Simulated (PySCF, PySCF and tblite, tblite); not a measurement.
# allyl acetate (C5H8O2): conformers and averaged spectra

Which conformers does allyl acetate (C5H8O2) (`C=CCOC(C)=O`) populate, and what do their averaged NMR parameters look like?

Computed with tblite 0.8.0 (tight binding) and PySCF 2.14.0 (DFT, with response routines of our own); each step states its level. Atoms count from 0 throughout.

## 1. The molecule as given

15 atoms, charge 0, multiplicity 1; geometry from: MMFF94s geometry.

Bonds of the start (Å): C0–C1 1.32, C0–H7 1.08, C0–H8 1.08, C1–C2 1.49, C1–H9 1.08, C2–H10 1.10, C2–H11 1.10, C2–O3 1.43, C4–C5 1.51, C4–O6 1.20, C5–H12 1.11, C5–H13 1.11, C5–H14 1.12, O3–C4 1.34.

## 2. GFN2-xTB relaxation, conformer 1

The job: settings as JSON, then the geometry in Å.

```
{"job": {"xc": "GFN2-xTB", "basis": "xTB", "kind": "relax"}, "charge": 0, "multiplicity": 1}
C     -2.971900     0.062900     0.381200
C     -1.883800     0.496000    -0.225500
C     -0.755100    -0.386300    -0.648600
O      0.479500     0.252900    -0.312100
C      1.596600    -0.395900    -0.656300
C      2.818400     0.369600    -0.221400
O      1.601900    -1.453000    -1.228900
H     -3.111600    -0.978100     0.621700
H     -3.772500     0.728900     0.652000
H     -1.748000     1.542500    -0.458700
H     -0.802300    -1.366400    -0.161600
H     -0.776800    -0.549300    -1.735500
H      3.713400    -0.067600    -0.708000
H      2.698800     1.444900    -0.488300
H      2.908700     0.287200     0.887900
```

Command:

```
OMP_NUM_THREADS=1 python ens_run.py task.json out
```

This one command runs the whole study; its stages follow in the order run.

Output:

```text
step      E/eV     max force
  0    -622.84431    0.878
  1    -622.86903    0.431
  2    -622.87777    0.269
  3    -622.87876    0.139
  4    -622.87924    0.074
  5    -622.87930    0.068
  6    -622.87935    0.023
  7    -622.87938    0.016
  8    -622.87939    0.015
  9    -622.87940    0.007
 10    -622.87940    0.005
 11    -622.87941    0.005
 12    -622.87941    0.004
 13    -622.87941    0.004
```

Gain 0.035 eV; displacement 0.01 Å root mean square.

GFN2-xTB relaxation, conformer 2:

The job: settings as JSON, then the geometry in Å.

```
{"job": {"xc": "GFN2-xTB", "basis": "xTB", "kind": "relax"}, "charge": 0, "multiplicity": 1}
C     -2.814100    -0.283700     0.673800
C     -1.686000     0.205200     0.197100
C     -0.732500    -0.568600    -0.661200
O      0.582800    -0.581900    -0.098000
C      1.393100     0.439400    -0.399400
C      2.729100     0.268800     0.275400
O      1.089200     1.350200    -1.122200
H     -3.124000    -1.295900     0.471400
H     -3.480100     0.310200     1.275600
H     -1.380700     1.221800     0.404400
H     -1.029600    -1.615900    -0.743600
H     -0.680400    -0.109100    -1.657100
H      2.570000     0.108600     1.366100
H      3.228400    -0.634800    -0.143600
H      3.346900     1.169500     0.093700
```

Output:

```text
step      E/eV     max force
  0    -622.86757    0.844
  1    -622.89025    0.411
  2    -622.89820    0.259
  3    -622.89911    0.130
  4    -622.89951    0.101
  5    -622.89959    0.075
  6    -622.89964    0.023
  7    -622.89967    0.016
  8    -622.89969    0.022
  9    -622.89970    0.013
 10    -622.89970    0.005
 11    -622.89971    0.005
 12    -622.89971    0.005
 13    -622.89971    0.004
 14    -622.89971    0.003
```

The energy fell by 0.032 eV, and the atoms moved 0.01 Å (root mean square).

**GFN2-xTB relaxation, conformer 3**

The job: settings as JSON, then the geometry in Å.

```
{"job": {"xc": "GFN2-xTB", "basis": "xTB", "kind": "relax"}, "charge": 0, "multiplicity": 1}
C     -2.079500     1.373200    -0.666000
C     -2.131900     0.085900    -0.384700
C     -0.950200    -0.781100    -0.089600
O      0.260600    -0.032300    -0.142600
C      1.390200    -0.716800     0.065100
C      2.590700     0.186100    -0.044000
O      1.422000    -1.896800     0.295100
H     -1.142600     1.901000    -0.701800
H     -2.969400     1.942800    -0.869700
H     -3.072900    -0.446200    -0.348100
H     -1.049200    -1.232900     0.907400
H     -0.893500    -1.607500    -0.811800
H      2.755200     0.421700    -1.122900
H      2.390900     1.137200     0.501500
H      3.478100    -0.334800     0.368100
```

Output:

```text
step      E/eV     max force
  0    -622.84052    0.882
  1    -622.86555    0.435
  2    -622.87445    0.269
  3    -622.87543    0.146
  4    -622.87585    0.150
  5    -622.87602    0.032
  6    -622.87607    0.028
  7    -622.87610    0.016
  8    -622.87612    0.014
  9    -622.87613    0.011
 10    -622.87613    0.005
 11    -622.87613    0.005
 12    -622.87614    0.004
 13    -622.87614    0.003
```

Relaxing gained 0.036 eV and moved the atoms by 0.01 Å on average (rms).

## 3. DFT optimisation, start 1: PBE0-D3(BJ)/def2-SVP

The job: settings as JSON, then the geometry in Å.

```
{"job": {"kind": "geom", "xc": "PBE0", "basis": "def2-SVP", "d3": "d3bj", "grid": 1, "maxiter": 40}, "charge": 0, "multiplicity": 1}
C     -2.971938     0.063299     0.381418
C     -1.883816     0.496012    -0.225635
C     -0.755246    -0.386682    -0.648345
O      0.479123     0.252371    -0.311406
C      1.525006    -0.025477    -1.096052
C      2.815530     0.074028    -0.326301
O      1.425072    -0.321063    -2.256992
H     -3.111482    -0.977791     0.621905
H     -3.772895     0.729065     0.651707
H     -1.747796     1.542327    -0.459424
H     -0.802368    -1.366859    -0.161342
H     -0.776893    -0.549170    -1.735359
H      3.653364     0.062519    -1.016291
H      2.822427     0.982212     0.269519
H      2.889730    -0.776987     0.347423
```

Output:

```text
step      E/eV     max force
  0     -9391.60128   0.8943
  1     -9391.69727   0.4742
  2     -9391.73340   0.3336
  3     -9391.74857   0.4110
  4     -9391.75553   0.2611
  5     -9391.75393   0.5756
  6     -9391.75955   0.3257
  7     -9391.76264   0.1910
  8     -9391.76224   0.1366
  9     -9391.76308   0.1627
 10     -9391.76315   0.1254
 11     -9391.76369   0.0203
```

It took 95 s on 1 thread of Arm Neoverse V2, shared host; peak memory 0.51 GiB.

Gain 0.162 eV; displacement 0.21 Å root mean square.

## 4. DFT optimisation, start 2: PBE0-D3(BJ)/def2-SVP

The job: settings as JSON, then the geometry in Å.

```
{"job": {"kind": "geom", "xc": "PBE0", "basis": "def2-SVP", "d3": "d3bj", "grid": 1, "maxiter": 40}, "charge": 0, "multiplicity": 1}
C     -2.814294    -0.283634     0.673777
C     -1.686260     0.205244     0.196756
C     -0.732933    -0.568476    -0.661499
O      0.582076    -0.582927    -0.097554
C      1.393082     0.437674    -0.398938
C      2.833800     0.001308    -0.343342
O      1.010410     1.539846    -0.687514
H     -3.124327    -1.295737     0.471229
H     -3.479969     0.309993     1.276042
H     -1.380369     1.221389     0.405061
H     -1.031160    -1.615341    -0.744288
H     -0.679621    -0.108801    -1.657203
H      3.037687    -0.463108     0.617699
H      3.012707    -0.736748    -1.121775
H      3.481850     0.858820    -0.494344
```

Output:

```text
step      E/eV     max force
  0     -9391.63229   0.8591
  1     -9391.74005   0.3299
  2     -9391.76359   0.5673
  3     -9391.75429   0.9426
  4     -9391.77528   0.2165
  5     -9391.78072   0.2920
  6     -9391.78506   0.1974
  7     -9391.78508   0.2055
  8     -9391.78641   0.0942
  9     -9391.78705   0.1030
 10     -9391.78744   0.0158
```

Wall time 87 s (1 thread of Arm Neoverse V2, shared host); peak memory 0.52 GiB.

The energy fell by 0.155 eV, and the atoms moved 0.26 Å (root mean square).

## 5. DFT optimisation, start 3: PBE0-D3(BJ)/def2-SVP

The job: settings as JSON, then the geometry in Å.

```
{"job": {"kind": "geom", "xc": "PBE0", "basis": "def2-SVP", "d3": "d3bj", "grid": 1, "maxiter": 40}, "charge": 0, "multiplicity": 1}
C     -2.079448     1.372920    -0.665937
C     -2.132083     0.085645    -0.384501
C     -0.950545    -0.781275    -0.089296
O      0.110621    -0.022596     0.482890
C      1.350385    -0.454286     0.231954
C      2.293146    -0.045750     1.333086
O      1.653210    -1.074877    -0.752268
H     -1.142418     1.900630    -0.701746
H     -2.969070     1.942870    -0.869807
H     -3.073057    -0.446410    -0.348193
H     -1.232084    -1.585009     0.605281
H     -0.591912    -1.263592    -1.009356
H      2.496699     1.019341     1.243390
H      1.833140    -0.226087     2.300347
H      3.222937    -0.598274     1.242098
```

Output:

```text
step      E/eV     max force
  0     -9391.58218   0.8674
  1     -9391.67817   0.3934
  2     -9391.71373   0.3066
  3     -9391.72428   0.4783
  4     -9391.73791   0.3888
  5     -9391.73634   1.0149
  6     -9391.74862   0.3377
  7     -9391.76101   0.3469
  8     -9391.77000   0.4868
  9     -9391.77596   0.4232
 10     -9391.78200   0.4371
 11     -9391.78665   0.3292
 12     -9391.79319   0.3715
 13     -9391.79601   0.1128
 14     -9391.79709   0.0903
 15     -9391.79811   0.1091
 16     -9391.79867   0.1069
 17     -9391.79877   0.0599
 18     -9391.79896   0.0659
 19     -9391.79901   0.0278
 20     -9391.79905   0.0379
 21     -9391.79912   0.0415
 22     -9391.79922   0.0311
 23     -9391.79945   0.0714
 24     -9391.79952   0.0214
```

Wall time 3.2 min (1 thread of Arm Neoverse V2, shared host); peak memory 0.52 GiB.

Relaxing gained 0.217 eV and moved the atoms by 0.43 Å on average (rms).

## 6. Shieldings, conformer 1: PBE0/pcSseg-1 in chloroform

The job: settings as JSON, then the geometry in Å.

```
{"job": {"xc": "PBE0", "basis": "pcSseg-1", "solvent": "chloroform", "kind": "nmr", "pop": true}, "charge": 0, "multiplicity": 1}
C     -2.938768     0.119949     0.424886
C     -1.828133     0.496119    -0.207252
C     -0.804164    -0.445988    -0.740262
O      0.474939    -0.086101    -0.219960
C      1.535495    -0.209853    -1.034378
C      2.799743     0.172907    -0.322323
O      1.465479    -0.592658    -2.171611
H     -3.153057    -0.935626     0.623108
H     -3.679132     0.849434     0.762714
H     -1.631193     1.559815    -0.387642
H     -1.028236    -1.485181    -0.447453
H     -0.753972    -0.410140    -1.840994
H      3.611135     0.281933    -1.049914
H      2.657474     1.101119     0.247829
H      3.060209    -0.617926     0.398078
```

Output:

```text
coarse grid: 12568 points
cycle   1  E = -345.1505847434  dE =  9.546e-01  |g| = 8.712e-01  |ddm| = 3.339e+00
cycle   2  E = -344.9140540754  dE =  2.365e-01  |g| = 1.441e+00  |ddm| = 1.388e+00
cycle   3  E = -345.2833874996  dE = -3.693e-01  |g| = 2.187e-01  |ddm| = 9.715e-01
cycle   4  E = -345.2919441707  dE = -8.557e-03  |g| = 6.905e-02  |ddm| = 1.674e-01
cycle   5  E = -345.2926492564  dE = -7.051e-04  |g| = 2.182e-02  |ddm| = 4.408e-02
cycle   6  E = -345.2927500386  dE = -1.008e-04  |g| = 3.610e-03  |ddm| = 1.527e-02
cycle   7  E = -345.2927525653  dE = -2.527e-06  |g| = 1.267e-03  |ddm| = 3.012e-03
final grid: 121432 points
cycle   8  E = -345.3558363434  dE = -1.571e-05  |g| = 1.348e-02  |ddm| = 2.120e-02
cycle   9  E = -345.3557962152  dE =  4.013e-05  |g| = 2.027e-02  |ddm| = 1.875e-02
cycle  10  E = -345.3558695299  dE = -7.331e-05  |g| = 1.829e-03  |ddm| = 1.149e-02
cycle  11  E = -345.3558701629  dE = -6.330e-07  |g| = 3.765e-04  |ddm| = 1.173e-03
cycle  12  E = -345.3558701854  dE = -2.246e-08  |g| = 1.347e-04  |ddm| = 2.995e-04
cycle  13  E = -345.3558701889  dE = -3.455e-09  |g| = 2.435e-05  |ddm| = 9.929e-05
cycle  14  E = -345.3558701890  dE = -1.135e-10  |g| = 9.873e-06  |ddm| = 2.344e-05
converged SCF energy = -345.3558701890

GIAO shielding tensors (ppm)
atom      isotropic    diamagn.    paramagn.     s11        s22        s33       span
  0 C       56.857     254.191    -197.334    -59.572     70.580    159.562    219.134
  1 C       40.703     256.070    -215.367    -81.651     50.688    153.073    234.724
  2 C      118.882     246.443    -127.561     88.440    121.095    147.111     58.671
  3 O      123.168     404.671    -281.503    -62.091    199.847    231.747    293.838
  4 C        8.649     249.400    -240.751    -91.115     42.878     74.184    165.299
  5 C      162.292     248.061     -85.768    140.865    153.229    192.783     51.917
  6 O      -84.969     403.302    -488.272   -365.029   -194.200    304.320    669.349
  7 H       25.518      30.276      -4.757     22.040     25.174     29.341      7.301
  8 H       25.600      28.039      -2.439     22.653     24.900     29.248      6.595
  9 H       25.147      31.561      -6.414     23.070     24.286     28.085      5.015
 10 H       27.533      31.795      -4.263     23.387     26.805     32.406      9.019
 11 H       25.745      31.406      -5.661     21.799     27.411     28.025      6.226
 12 H       29.461      26.170       3.292     25.401     27.876     35.106      9.705
 13 H       29.012      29.263      -0.252     24.974     28.568     33.494      8.520
 14 H       28.866      27.826       1.040     25.514     27.336     33.750      8.236
```

Wall time 24 s (1 thread of Arm Neoverse V2, shared host); peak memory 0.99 GiB.

This run: HOMO -7.67 eV, LUMO -0.02 eV; dipole 2.20 D.

The fields below are evaluated on a grid from the run's orbitals.

Frontier orbitals at PBE0/pcSseg-1, with the share of their density that lies nearest to each atom:

```
orbital  energy (eV)                                                    lies on
   HOMO        -7.67                            C0, C1 about 28 % each; O6 16 %
   LUMO        -0.02  C0, C1 about 27 % each; H7, H8, H9 about 7 % each; C4 7 %
```

ELF in a plane through or near 7 of the atoms.

Ten even steps from '0' (0.00) to '9' (1.00):
```
0000000000000000000000000000
0000000000000000000000000000
0000000000000000000000000000
0000000243000000000000000000
0000003999300000000001200000
0000006999400000122128981000
0000004999203400244369996000
0000245798017820467679997000
0001898346238831548638983000
0003999639565465847625530000
0002999779177674976745310000
0000697235245537463555200000
0000020015741153420132100000
0000000036751066410011000000
0000000256762033100000000000
0000000135552000000000000000
0000000011210000000000000000
0000000000000000000000000000
0000000000000000000000000000
0000000000000000000000000000
```
The map spans 12.8 Å across and 8.2 Å up, centred on the molecule. Atoms in the plane (x, y in Å): C0 (3.0, 0.4), C2 (0.7, -0.6), O3 (-0.5, 0.1), C4 (-1.6, -0.4), C5 (-2.8, 0.5), H8 (3.8, 1.0), H13 (-2.5, 1.5).

On the surface of density 0.002 e/bohr³ the electrostatic potential runs from -1.86 V near O6 to 1.00 V near H14.

## 7. Single-point energy, conformer 1: B3LYP/def2-TZVP in chloroform

Changed since step 6:

```diff
@@ -1,2 +1,2 @@
-{"job": {"xc": "PBE0", "basis": "pcSseg-1", "solvent": "chloroform", "kind": "nmr", "pop": true}, "charge": 0, "multiplicity": 1}
+{"job": {"xc": "B3LYP", "basis": "def2-TZVP", "solvent": "chloroform", "kind": "sp"}, "charge": 0, "multiplicity": 1}
 C     -2.938768     0.119949     0.424886
```

Output:

```text
coarse grid: 12568 points
cycle   1  E = -345.7625804367  dE =  9.218e-01  |g| = 9.837e-01  |ddm| = 2.885e+00
cycle   2  E = -345.3961158413  dE =  3.665e-01  |g| = 1.725e+00  |ddm| = 2.603e+00
cycle   3  E = -345.9234014222  dE = -5.273e-01  |g| = 2.805e-01  |ddm| = 2.127e+00
cycle   4  E = -345.9372790501  dE = -1.388e-02  |g| = 9.628e-02  |ddm| = 2.135e-01
cycle   5  E = -345.9385667294  dE = -1.288e-03  |g| = 3.497e-02  |ddm| = 6.431e-02
cycle   6  E = -345.9388185369  dE = -2.518e-04  |g| = 4.898e-03  |ddm| = 2.127e-02
cycle   7  E = -345.9388228253  dE = -4.288e-06  |g| = 1.919e-03  |ddm| = 3.661e-03
final grid: 121432 points
cycle   8  E = -345.9334063204  dE = -5.804e-05  |g| = 7.090e-03  |ddm| = 5.746e-02
cycle   9  E = -345.9333939332  dE =  1.239e-05  |g| = 1.053e-02  |ddm| = 9.753e-03
cycle  10  E = -345.9334166353  dE = -2.270e-05  |g| = 1.559e-03  |ddm| = 6.781e-03
cycle  11  E = -345.9334170851  dE = -4.498e-07  |g| = 3.421e-04  |ddm| = 1.201e-03
cycle  12  E = -345.9334170963  dE = -1.118e-08  |g| = 2.425e-04  |ddm| = 3.090e-04
cycle  13  E = -345.9334171069  dE = -1.060e-08  |g| = 3.299e-05  |ddm| = 1.485e-04
cycle  14  E = -345.9334171071  dE = -1.967e-10  |g| = 1.258e-05  |ddm| = 3.656e-05
converged SCF energy = -345.9334171071
```

Run time: 21 s. Hardware: 1 thread of Arm Neoverse V2, shared host; peak memory 1 GiB.

This run: HOMO -7.40 eV, LUMO -0.30 eV; dipole 2.26 D.

## 8. Shieldings, conformer 2: PBE0/pcSseg-1 in chloroform

The job: settings as JSON, then the geometry in Å.

```
{"job": {"xc": "PBE0", "basis": "pcSseg-1", "solvent": "chloroform", "kind": "nmr", "pop": false}, "charge": 0, "multiplicity": 1}
C     -2.668379    -0.306547     0.814481
C     -1.605461     0.207269     0.196764
C     -0.804826    -0.525830    -0.830654
O      0.558207    -0.700249    -0.434112
C      1.369874     0.353952    -0.601868
C      2.773718     0.025053    -0.189050
O      0.999017     1.411969    -1.038374
H     -3.008468    -1.328142     0.613603
H     -3.246080     0.275157     1.537654
H     -1.280992     1.232454     0.406209
H     -1.195531    -1.540809    -0.986128
H     -0.824818     0.024391    -1.785700
H      2.784904    -0.371954     0.835773
H      3.175996    -0.760808    -0.845706
H      3.395518     0.923597    -0.258786
```

Output:

```text
coarse grid: 12568 points
cycle   1  E = -345.1503163114  dE =  9.525e-01  |g| = 8.720e-01  |ddm| = 3.350e+00
cycle   2  E = -344.9164531394  dE =  2.339e-01  |g| = 1.438e+00  |ddm| = 1.378e+00
cycle   3  E = -345.2835083391  dE = -3.671e-01  |g| = 2.167e-01  |ddm| = 9.638e-01
cycle   4  E = -345.2919030019  dE = -8.395e-03  |g| = 6.902e-02  |ddm| = 1.659e-01
cycle   5  E = -345.2926045827  dE = -7.016e-04  |g| = 2.203e-02  |ddm| = 4.444e-02
cycle   6  E = -345.2927073056  dE = -1.027e-04  |g| = 3.523e-03  |ddm| = 1.547e-02
cycle   7  E = -345.2927097696  dE = -2.464e-06  |g| = 1.010e-03  |ddm| = 2.820e-03
final grid: 121432 points
cycle   8  E = -345.3561481571  dE = -1.641e-05  |g| = 1.327e-02  |ddm| = 2.259e-02
cycle   9  E = -345.3561100124  dE =  3.814e-05  |g| = 1.988e-02  |ddm| = 1.882e-02
cycle  10  E = -345.3561804348  dE = -7.042e-05  |g| = 1.741e-03  |ddm| = 1.129e-02
cycle  11  E = -345.3561810133  dE = -5.785e-07  |g| = 3.710e-04  |ddm| = 1.132e-03
cycle  12  E = -345.3561810345  dE = -2.118e-08  |g| = 1.401e-04  |ddm| = 2.970e-04
cycle  13  E = -345.3561810382  dE = -3.752e-09  |g| = 1.908e-05  |ddm| = 1.016e-04
cycle  14  E = -345.3561810383  dE = -7.105e-11  |g| = 6.813e-06  |ddm| = 1.963e-05
converged SCF energy = -345.3561810383

GIAO shielding tensors (ppm)
atom      isotropic    diamagn.    paramagn.     s11        s22        s33       span
  0 C       56.295     254.413    -198.118    -58.525     69.963    157.448    215.973
  1 C       41.738     258.378    -216.640    -83.403     47.809    160.807    244.210
  2 C      116.405     245.864    -129.459     84.644    117.742    146.827     62.183
  3 O      116.323     404.080    -287.757    -62.521    196.534    214.955    277.476
  4 C        6.831     251.343    -244.512    -91.995     38.476     74.012    166.007
  5 C      162.302     248.271     -85.970    140.955    152.661    193.288     52.333
  6 O      -95.978     405.765    -501.743   -371.944   -207.092    291.102    663.046
  7 H       25.580      30.158      -4.577     22.083     25.250     29.408      7.325
  8 H       25.644      28.925      -3.281     22.813     24.810     29.309      6.496
  9 H       24.786      33.196      -8.410     21.644     23.140     29.573      7.929
 10 H       27.334      31.018      -3.684     23.125     27.407     31.470      8.345
 11 H       26.207      30.782      -4.575     23.222     26.239     29.158      5.936
 12 H       28.991      28.913       0.078     25.253     28.155     33.565      8.312
 13 H       28.882      26.840       2.042     25.320     27.619     33.709      8.389
 14 H       29.474      26.979       2.494     25.378     27.983     35.060      9.682
```

Run time: 18 s. Hardware: 1 thread of Arm Neoverse V2, shared host; peak memory 1 GiB.

This run: HOMO -7.82 eV, LUMO -0.03 eV; dipole 2.19 D.

## 9. Single-point energy, conformer 2: B3LYP/def2-TZVP in chloroform

Changed since step 8:

```diff
@@ -1,2 +1,2 @@
-{"job": {"xc": "PBE0", "basis": "pcSseg-1", "solvent": "chloroform", "kind": "nmr", "pop": false}, "charge": 0, "multiplicity": 1}
+{"job": {"xc": "B3LYP", "basis": "def2-TZVP", "solvent": "chloroform", "kind": "sp"}, "charge": 0, "multiplicity": 1}
 C     -2.668379    -0.306547     0.814481
```

Output:

```text
coarse grid: 12568 points
cycle   1  E = -345.7625563154  dE =  9.188e-01  |g| = 9.837e-01  |ddm| = 2.897e+00
cycle   2  E = -345.4005689602  dE =  3.620e-01  |g| = 1.719e+00  |ddm| = 2.294e+00
cycle   3  E = -345.9237420776  dE = -5.232e-01  |g| = 2.772e-01  |ddm| = 1.840e+00
cycle   4  E = -345.9372847249  dE = -1.354e-02  |g| = 9.593e-02  |ddm| = 2.030e-01
cycle   5  E = -345.9385586471  dE = -1.274e-03  |g| = 3.498e-02  |ddm| = 6.147e-02
cycle   6  E = -345.9388100296  dE = -2.514e-04  |g| = 4.829e-03  |ddm| = 2.109e-02
cycle   7  E = -345.9388144076  dE = -4.378e-06  |g| = 1.503e-03  |ddm| = 3.461e-03
final grid: 121432 points
cycle   8  E = -345.9333564575  dE = -6.430e-05  |g| = 6.975e-03  |ddm| = 7.018e-02
cycle   9  E = -345.9333460580  dE =  1.040e-05  |g| = 1.012e-02  |ddm| = 9.874e-03
cycle  10  E = -345.9333662771  dE = -2.022e-05  |g| = 1.509e-03  |ddm| = 6.332e-03
cycle  11  E = -345.9333666739  dE = -3.968e-07  |g| = 3.631e-04  |ddm| = 1.131e-03
cycle  12  E = -345.9333666878  dE = -1.382e-08  |g| = 2.475e-04  |ddm| = 3.204e-04
cycle  13  E = -345.9333666986  dE = -1.081e-08  |g| = 3.082e-05  |ddm| = 1.449e-04
cycle  14  E = -345.9333666987  dE = -1.683e-10  |g| = 1.160e-05  |ddm| = 3.065e-05
converged SCF energy = -345.9333666987
```

Wall time 21 s (1 thread of Arm Neoverse V2, shared host); peak memory 1 GiB.

In short: HOMO -7.54 eV, LUMO -0.32 eV; dipole 2.21 D.

(Continued in part 2 of 3.)
